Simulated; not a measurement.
# CaI3: one candidate of a structure search, part 3 of 4

Aim: relax a trial structure of CaI3 and see where it ends.

DFT PBE, scalar-relativistic, plane waves, PAW.

**4. Final relaxation**

The end of the coarse run is made exact in the group found at a tolerance of 0.06 Å and reduced to its primitive cell.

input.yaml

```yaml
crystal:
  lattice:
    - [4.6125545535, 0.0, 0.0]
    - [0.0, 4.6125545535, 0.0]
    - [0.0, 0.0, 9.0895557108]
  atoms:
    - { symbol: Ca, position: [0.0, 0.0, 0.5] }
    - { symbol: I, position: [0.0, 0.0, 0.8263985686] }
    - { symbol: I, position: [0.0, 0.0, 0.1736014314] }
    - { symbol: I, position: [0.5, 0.5, 0.5] }
basis:
  ecutwfc: 420
kpoints:
  mp_grid: { grid: [10, 10, 6] }
hamiltonian:
  xc: pbe
scf:
  occupations: { method: gaussian, width: 0.1 }
output:
  forces: true
  stress: true
  eigenvalues: true
relax:
  adjacent_minimum: "off"
  f_tol: 0.01
  max_steps: 80
  cell: { stress_tol: 0.05 }
```

Run with:

```sh
$ dft run input.yaml --threads 1 --pin off --max-ram 2048MiB --backend cpu --events-out ev --progress --plain --runs-dir out
```

What it wrote:

```text
Warning: RAYON_NUM_THREADS=1 ignored (pool sized by the plan → 1); use --threads N
Engine: dft, aarch64-unknown-linux-gnu
Pseudopotentials: kind: paw
Pseudopotential: Ca, paw, valence charge 10, recommended cutoff 420 eV (normal), Ca.paw
Pseudopotential: I, paw, valence charge 17, recommended cutoff 420 eV (normal), I.paw
Functional definition: PBE
  parameter kappa = 0.804
  parameter beta = 0.06672455060314922
  exchange = pbe_x(kappa = kappa, mu = beta*pi^2/3)
  correlation = pbe_c(beta = beta)
Crystal: 4 atoms, lattice volume = 193.386 Å³
Basis set: ecut = 420 eV, 3767 PW (Γ), exchange–correlation on 64×64×128 points (8 copies of the dense FFT grid, shifted against one another)
Bands: 37, of which v1, the nominal top of the filled ones, is band 31 counted from 1 (30 counted from 0)
Symmetry: 16 space group operations
Space group: P4/mmm (ITA 123), of the structure as read, at distance tolerance 5.8e-5 Å
k-points: 84 of 600
Non-local potential: Ca, projectors of the file, l = 0: 3, l = 1: 2, l = 2: 2
Non-local potential: I, projectors of the file, l = 0: 2, l = 1: 2, l = 2: 2, l = 3: 2
PAW form: soft (Blöchl's): semilocal exchange-correlation on the pseudo side does not see the compensation charge
PAW one-centre angular grid: Ca, 110 points (default); XC on 64 Gauss nodes
PAW one-centre angular grid: I, 590 points (default); XC on 64 Gauss nodes
Initial density: superposition of atomic densities (neutral atoms: chi_scale 0, normalization atom), corrected by the library's trained network
Initial wavefunctions: pseudopotential atomic-orbital guess
Functional: x = pbe(κ = 0.804, μ = 0.2195149727645171), c = pbe(β = 0.06672455060314922)
SCF iter   1: F=—  HF=-24359.088630 eV  |F-HF|=—  |Δ(HF+E_count)|=         —  Δρ=3.66e-3  dr2=5.96e-2  ethr=1.77e-3  ⟨swp⟩=12.7  Hψ=18423  notcnv=0
preconditioner: auto → LDOS  [metal: Δε(μ)=0.005 eV  Ē_g=8.301 eV  σ=0.100 eV  W_gap=0.03  n_scr=38 (ndim 8)  ℏωp=12.8 eV  f_vac=0.193  D(μ)=3.88/eV (n_scr^D=16)  β→1.0]
SCF iter   2: F=—  HF=-24359.082719 eV  |F-HF|=—  |Δ(HF+E_count)|=   5.91e-3  Δρ=3.33e-3  dr2=2.42e-2  ethr=9.77e-5  ⟨swp⟩=2.9  Hψ=5985  notcnv=0  defer=115
SCF iter   3: F=—  HF=-24359.078432 eV  |F-HF|=—  |Δ(HF+E_count)|=   4.29e-3  Δρ=5.00e-4  dr2=1.04e-3  ethr=3.97e-5  ⟨swp⟩=2.0  Hψ=4300  notcnv=0  defer=115
SCF iter   4: F=—  HF=-24359.078436 eV  |F-HF|=—  |Δ(HF+E_count)|=   3.28e-6  Δρ=3.02e-4  dr2=4.65e-4  ethr=1.71e-6  ⟨swp⟩=2.0  Hψ=5150  notcnv=0  defer=115
SCF iter   5: F=—  HF=-24359.078346 eV  |F-HF|=—  |Δ(HF+E_count)|=   8.95e-5  Δρ=1.02e-4  dr2=6.16e-5  ethr=7.62e-7  ⟨swp⟩=2.0  Hψ=5132  notcnv=0  defer=115
SCF iter   6: F=—  HF=-24359.078408 eV  |F-HF|=—  |Δ(HF+E_count)|=   6.17e-5  Δρ=5.03e-5  dr2=8.81e-6  ethr=1.01e-7  ⟨swp⟩=2.7  Hψ=5178  notcnv=0  defer=94
SCF iter   7: F=—  HF=-24359.078408 eV  |F-HF|=—  |Δ(HF+E_count)|=   1.22e-7  Δρ=1.87e-5  dr2=1.01e-6  ethr=1.44e-8  ⟨swp⟩=2.0  Hψ=5157  notcnv=0  defer=92
SCF iter   8: F=-24359.078408 eV  HF=-24359.078408 eV  |F-HF|=1.91e-9  |Δ(HF+E_count)|=   8.36e-8  Δρ=3.97e-6  dr2=3.40e-8  ethr=1.64e-10  ⟨swp⟩=11.6  Hψ=16948  notcnv=0
SCF 1 converged in 8 iterations: F = -24359.078408 eV  dr2 = 3.40e-8
relax step   1: F+E_penalty+E_count = -24359.07840787 eV  Δ(F+E_penalty+E_count) = +0.000e0 eV  max|allowed force component| = 9.796e-2 eV/Å  Δτ_max = 0.0000 Å  P = +0.178 GPa  Ω = 193.386 Å³  (8 SCF iters, dr2 threshold 1.00e-7 eV, accepted)
Crystal: 4 atoms, lattice volume = 194.051 Å³
Basis set: ecut = 420 eV, 3791 PW (Γ), exchange–correlation on 64×64×128 points (8 copies of the dense FFT grid, shifted against one another)
Initial density: handed on by an earlier stage of this run
Initial wavefunctions: those handed on with the density
iter 1 solved again at ethr=8.88e-6 eV; its pass at ethr=3.10e-3 eV (dr2=5.41e-3 eV) is discarded
SCF iter   1: F=—  HF=-24359.088282 eV  |F-HF|=—  |Δ(HF+E_count)|=         —  Δρ=1.55e-3  dr2=5.43e-3  ethr=8.88e-6  ⟨swp⟩=2.0  Hψ=15490  notcnv=0
preconditioner: auto → LDOS  [metal: Δε(μ)=0.010 eV  Ē_g=8.207 eV  σ=0.100 eV  W_gap=0.06  n_scr=38 (ndim 8)  ℏωp=12.8 eV  f_vac=0.195  D(μ)=6.78/eV (n_scr^D=54)  β→1.0]
SCF iter   2: F=—  HF=-24359.087883 eV  |F-HF|=—  |Δ(HF+E_count)|=   3.99e-4  Δρ=1.45e-3  dr2=4.51e-3  ethr=8.88e-6  ⟨swp⟩=2.0  Hψ=5271  notcnv=0
SCF iter   3: F=—  HF=-24359.086866 eV  |F-HF|=—  |Δ(HF+E_count)|=   1.02e-3  Δρ=1.27e-4  dr2=4.30e-5  ethr=7.39e-6  ⟨swp⟩=2.0  Hψ=5264  notcnv=0
SCF iter   4: F=—  HF=-24359.086934 eV  |F-HF|=—  |Δ(HF+E_count)|=   6.81e-5  Δρ=4.18e-5  dr2=3.92e-6  ethr=7.05e-8  ⟨swp⟩=2.0  Hψ=5287  notcnv=0
SCF iter   5: F=-24359.086936 eV  HF=-24359.086936 eV  |F-HF|=1.00e-7  |Δ(HF+E_count)|=   2.54e-6  Δρ=9.70e-6  dr2=2.15e-7  ethr=6.56e-10  ⟨swp⟩=8.6  Hψ=14205  notcnv=0
SCF 2 converged in 5 iterations: F = -24359.086936 eV  dr2 = 2.15e-7
relax step   2: F+E_penalty+E_count = -24359.08693639 eV  Δ(F+E_penalty+E_count) = -8.529e-3 eV  max|allowed force component| = 1.033e-1 eV/Å  Δτ_max = 0.0113 Å  P = +0.118 GPa  Ω = 194.051 Å³  energy of the carried Pulay correction = -4.564e-5 eV  (5 SCF iters, dr2 threshold 4.00e-7 eV, accepted)
Crystal: 4 atoms, lattice volume = 195.880 Å³
Basis set: ecut = 420 eV, 3849 PW (Γ), exchange–correlation on 64×64×128 points (8 copies of the dense FFT grid, shifted against one another)
iter 1 solved again at ethr=3.64e-4 eV; its pass at ethr=3.10e-3 eV (dr2=2.22e-1 eV) is discarded
SCF iter   1: F=—  HF=-24359.209092 eV  |F-HF|=—  |Δ(HF+E_count)|=         —  Δρ=9.90e-3  dr2=2.22e-1  ethr=3.64e-4  ⟨swp⟩=1.1  Hψ=20610  notcnv=0
preconditioner: auto → LDOS  [metal: Δε(μ)=0.003 eV  Ē_g=8.184 eV  σ=0.100 eV  W_gap=0.02  n_scr=38 (ndim 8)  ℏωp=12.7 eV  f_vac=0.200  D(μ)=6.19/eV (n_scr^D=46)  β→1.0]
SCF iter   2: F=—  HF=-24359.143413 eV  |F-HF|=—  |Δ(HF+E_count)|=   6.57e-2  Δρ=5.21e-3  dr2=6.21e-2  ethr=3.64e-4  ⟨swp⟩=2.7  Hψ=4738  notcnv=0  defer=2
SCF iter   3: F=—  HF=-24359.134525 eV  |F-HF|=—  |Δ(HF+E_count)|=   8.89e-3  Δρ=1.40e-3  dr2=5.17e-3  ethr=1.02e-4  ⟨swp⟩=2.0  Hψ=5936  notcnv=0  defer=71
SCF iter   4: F=—  HF=-24359.133907 eV  |F-HF|=—  |Δ(HF+E_count)|=   6.18e-4  Δρ=5.57e-4  dr2=1.21e-3  ethr=8.47e-6  ⟨swp⟩=2.0  Hψ=5183  notcnv=0  defer=71
SCF iter   5: F=—  HF=-24359.133799 eV  |F-HF|=—  |Δ(HF+E_count)|=   1.07e-4  Δρ=1.99e-4  dr2=1.87e-4  ethr=1.98e-6  ⟨swp⟩=2.0  Hψ=5141  notcnv=0  defer=71
SCF iter   6: F=—  HF=-24359.133790 eV  |F-HF|=—  |Δ(HF+E_count)|=   8.77e-6  Δρ=7.30e-5  dr2=3.12e-5  ethr=3.07e-7  ⟨swp⟩=2.0  Hψ=3901  notcnv=0  defer=71
SCF iter   7: F=—  HF=-24359.133785 eV  |F-HF|=—  |Δ(HF+E_count)|=   5.27e-6  Δρ=2.96e-5  dr2=1.86e-6  ethr=5.11e-8  ⟨swp⟩=2.0  Hψ=3611  notcnv=0  defer=71
SCF iter   8: F=-24359.133785 eV  HF=-24359.133785 eV  |F-HF|=5.96e-8  |Δ(HF+E_count)|=   9.67e-8  Δρ=6.22e-6  dr2=7.60e-8  ethr=6.56e-10  ⟨swp⟩=12.1  Hψ=14469  notcnv=0
SCF 3 converged in 8 iterations: F = -24359.133785 eV  dr2 = 7.60e-8
relax step   3: F+E_penalty+E_count = -24359.13378504 eV  Δ(F+E_penalty+E_count) = -4.685e-2 eV  max|allowed force component| = 1.655e-1 eV/Å  Δτ_max = 0.1570 Å  P = +0.478 GPa  Ω = 195.880 Å³  energy of the carried Pulay correction = -1.706e-4 eV  (8 SCF iters, dr2 threshold 4.00e-7 eV, accepted)
[... from here on, the SCF cycles and remarks between the steps are left out ...]
relax step   4: F+E_penalty+E_count = -24359.15085076 eV  Δ(F+E_penalty+E_count) = -1.707e-2 eV  max|allowed force component| = 2.096e-1 eV/Å  Δτ_max = 0.0093 Å  P = -0.069 GPa  Ω = 199.659 Å³  energy of the carried Pulay correction = -4.249e-4 eV  (7 SCF iters, dr2 threshold 4.00e-7 eV, accepted)
relax step   5: F+E_penalty+E_count = -24359.16647253 eV  Δ(F+E_penalty+E_count) = -1.562e-2 eV  max|allowed force component| = 4.474e-3 eV/Å  Δτ_max = 0.1590 Å  P = -0.032 GPa  Ω = 209.558 Å³  energy of the carried Pulay correction = -1.069e-3 eV  (7 SCF iters, dr2 threshold 4.00e-7 eV, accepted)
relax step   6: F+E_penalty+E_count = -24359.16863422 eV  Δ(F+E_penalty+E_count) = -2.162e-3 eV  max|allowed force component| = 2.069e-3 eV/Å  Δτ_max = 0.0438 Å  P = -0.067 GPa  Ω = 208.211 Å³  energy of the carried Pulay correction = -9.828e-4 eV  (7 SCF iters, dr2 threshold 1.11e-7 eV, accepted)
relax step   7: F+E_penalty+E_count = -24359.16913019 eV  Δ(F+E_penalty+E_count) = -4.960e-4 eV  max|allowed force component| = 3.980e-3 eV/Å  Δτ_max = 0.0001 Å  P = +0.016 GPa  Ω = 206.702 Å³  energy of the carried Pulay correction = -8.861e-4 eV  (7 SCF iters, dr2 threshold 2.22e-8 eV, accepted)
relax step   8: F+E_penalty+E_count = -24359.17300767 eV  Δ(F+E_penalty+E_count) = -3.877e-3 eV  max|allowed force component| = 3.695e-3 eV/Å  Δτ_max = 0.0000 Å  P = +0.059 GPa  Ω = 206.702 Å³  stress off target by 1.45e-1 GPa  SCF on the basis re-selected at this cell (its energy is not comparable with the rows above)  (9 SCF iters)
relax step   9: F+E_penalty+E_count = -24359.17405517 eV  Δ(F+E_penalty+E_count) = -1.048e-3 eV  max|allowed force component| = 1.244e-3 eV/Å  Δτ_max = 0.0187 Å  P = +0.029 GPa  Ω = 208.413 Å³  energy of the carried Pulay correction = -1.066e-4 eV  (7 SCF iters, dr2 threshold 5.27e-8 eV, accepted)
relax step  10: F+E_penalty+E_count = -24359.17503721 eV  Δ(F+E_penalty+E_count) = -9.820e-4 eV  max|allowed force component| = 3.914e-4 eV/Å  Δτ_max = 0.0425 Å  P = +0.012 GPa  Ω = 211.740 Å³  energy of the carried Pulay correction = -3.195e-4 eV  (8 SCF iters, dr2 threshold 1.68e-8 eV, accepted)
relax step  11: F+E_penalty+E_count = -24359.17507134 eV  Δ(F+E_penalty+E_count) = -3.413e-5 eV  max|allowed force component| = 2.088e-4 eV/Å  Δτ_max = 0.0155 Å  P = +0.004 GPa  Ω = 213.071 Å³  energy of the carried Pulay correction = -4.075e-4 eV  (10 SCF iters, accepted)
relax step  12: F+E_penalty+E_count = -24359.17504841 eV  Δ(F+E_penalty+E_count) = +2.292e-5 eV  max|allowed force component| = 4.313e-4 eV/Å  Δτ_max = 0.0060 Å  P = -0.000 GPa  Ω = 213.600 Å³  energy of the carried Pulay correction = -4.429e-4 eV  (9 SCF iters, accepted)
iter 1 solved again at ethr=1.14e-5 eV; its pass at ethr=3.10e-3 eV (dr2=6.93e-3 eV) is discarded
SCF iter   1: F=—  HF=-24359.152730 eV  |F-HF|=—  |Δ(HF+E_count)|=         —  Δρ=5.42e-4  dr2=7.85e-5  ethr=1.14e-5  ⟨swp⟩=2.5  Hψ=24433  notcnv=0
eigensolver tolerance schedule: the retry pair's looser diagonalisation over-reported the residual by 87.30 of it (diagonalisation noise at 0.47 of the residual, at the tolerance the schedule requests for it); recorded, not acted on — ethr = c·dr2/N_el stays at c = 1.0e-1
preconditioner: auto → LDOS  [metal: Δε(μ)=0.004 eV  Ē_g=8.225 eV  σ=0.100 eV  W_gap=0.02  n_scr=38 (ndim 8)  ℏωp=12.2 eV  f_vac=0.245  D(μ)=9.66/eV (n_scr^D=76)  β→1.0]
SCF iter   2: F=—  HF=-24359.175436 eV  |F-HF|=—  |Δ(HF+E_count)|=   2.27e-2  Δρ=5.60e-5  dr2=5.14e-5  ethr=1.29e-7  ⟨swp⟩=3.1  Hψ=5725  notcnv=0
SCF iter   3: F=—  HF=-24359.175062 eV  |F-HF|=—  |Δ(HF+E_count)|=   3.74e-4  Δρ=4.86e-5  dr2=1.00e-5  ethr=8.42e-8  ⟨swp⟩=2.0  Hψ=3650  notcnv=0
SCF iter   4: F=—  HF=-24359.175417 eV  |F-HF|=—  |Δ(HF+E_count)|=   3.55e-4  Δρ=1.66e-5  dr2=1.52e-6  ethr=1.64e-8  ⟨swp⟩=2.0  Hψ=3896  notcnv=0
SCF iter   5: F=—  HF=-24359.175431 eV  |F-HF|=—  |Δ(HF+E_count)|=   1.42e-5  Δρ=5.98e-6  dr2=5.56e-8  ethr=2.49e-9  ⟨swp⟩=2.0  Hψ=4953  notcnv=0
SCF iter   6: F=—  HF=-24359.175433 eV  |F-HF|=—  |Δ(HF+E_count)|=   1.87e-6  Δρ=1.40e-6  dr2=1.59e-8  ethr=9.11e-11  ⟨swp⟩=2.0  Hψ=5292  notcnv=0
SCF iter   7: F=—  HF=-24359.175433 eV  |F-HF|=—  |Δ(HF+E_count)|=   4.18e-8  Δρ=4.52e-7  dr2=2.14e-9  ethr=2.60e-11  ⟨swp⟩=2.0  Hψ=3594  notcnv=0
SCF iter   8: F=-24359.175433 eV  HF=-24359.175433 eV  |F-HF|=4.37e-11  |Δ(HF+E_count)|=   1.52e-9  Δρ=8.31e-8  dr2=2.23e-11  ethr=1.00e-12  ⟨swp⟩=6.4  Hψ=16120  notcnv=0
SCF 13 converged in 8 iterations: F = -24359.175433 eV  dr2 = 2.23e-11
relax step  13: F+E_penalty+E_count = -24359.17543265 eV  Δ(F+E_penalty+E_count) = -3.842e-4 eV  max|allowed force component| = 4.323e-4 eV/Å  Δτ_max = 0.0000 Å  P = -0.002 GPa  Ω = 213.600 Å³  stress off target by 3.94e-3 GPa  SCF on the basis re-selected at this cell (its energy is not comparable with the rows above)  (8 SCF iters)
basis re-selected at this cell: Δ(F+E_penalty+E_count) = -3.842e-4 eV, ΔP = -0.002 GPa vs the last step (what re-selecting the basis moved, of the pressure what is left beyond the Pulay correction that the steps carried, after the strain that the cell walked since its last selection, with what the two solves' SCF thresholds leave and, on support functions, any second-order correction that the steps lacked; it is no measure of the basis error at this ecutwfc). This SCF's stress stands 3.94e-3 GPa from its target on what of the cell is left free (relax.cell.stress_tol is 5.00e-2 GPa) and its largest allowed force component is 4.32e-4 eV/Å (relax.f_tol is 1.00e-2 eV/Å): within both
SCF converged after 8 iterations
Free energy (F): -24359.175433 eV
Harris-Foulkes:  -24359.175433 eV  (|F-HF|=4.37e-11)
Internal energy: -24359.127075 eV  (E = F + TS)
E sigma→0 (E₀):  -24359.151254 eV
Entropy (-TS):   -0.048357 eV (-12.089 meV/atom)
Fermi energy:    1.708188 eV
--- Per-component energies (eV) ---
  E_band       = -1504.269881
  E_kinetic    = 841.789187
  E_local      = -9152.174941  (includes V_loc(G=0)·N_el)
  E_nonlocal   = -209.055918
  E_hartree    = 4441.462004
  E_xc         = -519.425853
  E_vxc        = -554.096248  (∫ρ·V_xc dr)
  E_paw        = -15306.759557  (= ΣΔE_a)
  E_vpaw       = -1313.655968  (= ΣTr[D̂ρ^β])
  E_aug_tail   = -0.000037  (compensation charges beyond the density's cutoff)
  E_ewald      = -4454.961961
  E_smearing   = -0.048357  (= −TS)
  E_closure    = 0.000000  (closes the sum)
  Σ components = -24359.175433   (vs F -24359.175433, Δ=0.00e0)
--- Forces (eV/Å), atoms counted from 1 ---
  atom   1  Ca     0.00000000     0.00000000     0.00000000
  atom   2  I      0.00000000     0.00000000    -0.00043229
  atom   3  I      0.00000000     0.00000000     0.00043229
  atom   4  I      0.00000000     0.00000000     0.00000000
  max |Σ_I F_I| component: 0.00e0 eV/Å
--- Stress (GPa, compression-positive) ---
       -0.001718       0.000000       0.000000
        0.000000      -0.001718       0.000000
        0.000000       0.000000      -0.003939
  P = ⅓ Tr σ = -0.0025 GPa (-0.025 kbar)
--- Band table (eV; the first three rows and the last of 84) ---
  k-point 0: bands = ["-42.6586", "-42.6507", "-42.5688", "-42.5688", "-42.5460", "-41.7035", "-41.7035", "-41.7029", "-41.7029", "-41.6593", "-41.6593", "-41.6593", "-41.6593", "-41.6477", "-41.6475", "-38.6953", "-19.7516", "-19.7516", "-19.6137", "-10.4686", "-9.1435", "-9.0927", "-0.3175", "-0.1029", "-0.1029", "0.1554", "1.4753", "1.6488", "1.6488", "1.7597", "1.7597", "4.0198", "5.2001", "5.4657", "6.2355", "6.2355", "6.7747"]
  k-point 1: bands = ["-42.6586", "-42.6507", "-42.5688", "-42.5688", "-42.5460", "-41.7035", "-41.7035", "-41.7029", "-41.7029", "-41.6593", "-41.6593", "-41.6593", "-41.6593", "-41.6477", "-41.6475", "-38.6953", "-19.7516", "-19.7516", "-19.6137", "-10.4685", "-9.1407", "-9.0959", "-0.3446", "-0.1027", "-0.1027", "0.2306", "1.4006", "1.6360", "1.6360", "1.7733", "1.7733", "4.0199", "5.2138", "5.4657", "6.2307", "6.2307", "6.8951"]
  k-point 2: bands = ["-42.6586", "-42.6507", "-42.5688", "-42.5688", "-42.5460", "-41.7035", "-41.7035", "-41.7029", "-41.7029", "-41.6593", "-41.6593", "-41.6593", "-41.6593", "-41.6477", "-41.6476", "-38.6953", "-19.7516", "-19.7516", "-19.6137", "-10.4684", "-9.1332", "-9.1038", "-0.3864", "-0.1025", "-0.1025", "0.3940", "1.2278", "1.6160", "1.6160", "1.7949", "1.7949", "4.0199", "5.2377", "5.4657", "6.2213", "6.2213", "7.2191"]
  k-point 83: bands = ["-42.6589", "-42.6503", "-42.5689", "-42.5689", "-42.5457", "-41.7036", "-41.7036", "-41.7026", "-41.7026", "-41.6593", "-41.6593", "-41.6593", "-41.6593", "-41.6475", "-41.6475", "-38.6934", "-19.7705", "-19.7705", "-19.6103", "-10.2148", "-8.9499", "-8.9304", "-1.2147", "-1.2147", "0.3732", "0.6472", "0.6472", "0.7359", "0.9013", "0.9918", "0.9918", "5.3732", "5.3732", "5.6678", "6.4899", "6.7992", "8.0778"]
--- Relaxed structure (11 steps of the walk, 11 accepted, 2 SCFs on fresh bases) ---
  F+E_penalty+E_count = -24359.17543265 eV   max|allowed force component| = 4.323e-4 eV/Å   (the final SCF, on the basis selected at the relaxed cell)
  cell:  # Å, volume = 213.6003 Å³
    - [4.4776649824081565, -7.634359375366272e-34, 0.0]
    - [-7.634359375366272e-34, 4.4776649824081565, 0.0]
    - [0.0, 0.0, 10.653657572314133]
  atoms:
    - { symbol: Ca, position: [-4.905799161655214e-37, -4.831734333140506e-37, 0.5] }
    - { symbol: I, position: [-1.7456999492908155e-37, 1.1810552197436702e-37, 0.7850727029706766] }
    - { symbol: I, position: [-1.5418225846466891e-37, 1.1810552197436702e-37, 0.21492729702932337] }
    - { symbol: I, position: [0.5, 0.5, 0.5] }
```

Wall time 8.6 min (1 thread of Arm Neoverse V1, shared host); peak memory 0.74 GiB.

Step by step:

| step | E - E(step 1) (eV/cell) | largest force component (eV/Å) | pressure (GPa) | volume (Å³) |
| --- | --- | --- | --- | --- |
| 1 | 0.0000 | 0.0980 | 0.18 | 193.39 |
| 2 | -0.0085 | 0.1033 | 0.12 | 194.05 |
| 3 | -0.0554 | 0.1655 | 0.48 | 195.88 |
| 4 | -0.0724 | 0.2096 | -0.07 | 199.66 |
| 5 | -0.0881 | 0.0045 | -0.03 | 209.56 |
| 6 | -0.0902 | 0.0021 | -0.07 | 208.21 |
| 7 | -0.0907 | 0.0040 | 0.02 | 206.70 |
| 8 | -0.0946 | 0.0037 | 0.06 | 206.70 |
| 9 | -0.0956 | 0.0012 | 0.03 | 208.41 |
| 10 | -0.0966 | 0.0004 | 0.01 | 211.74 |
| 11 | -0.0967 | 0.0002 | 0.00 | 213.07 |
| 12 | -0.0966 | 0.0004 | 0.00 | 213.60 |
| 13 | -0.0970 | 0.0004 | 0.00 | 213.60 |

Step 1 is the start. Steps 8, 13 each repeat the geometry before them on a plane-wave basis chosen anew, so the energy can jump there without any move.

|  | before | after | change |
| --- | --- | --- | --- |
| a (Å) | 4.613 | 4.478 | -2.9 % |
| b (Å) | 4.613 | 4.478 | -2.9 % |
| c (Å) | 9.090 | 10.654 | +17.2 % |
| volume (Å³/atom) | 48.35 | 53.40 | +10.5 % |
| shortest distance (Å) | 2.967 | 3.037 | +2.4 % |
| space group (0.01 Å) | P4/mmm | P4/mmm | same |

Forces and stress were held to the start's 16 operations: a distortion of lower symmetry was not tested.

(Continued in part 4 of 4.)
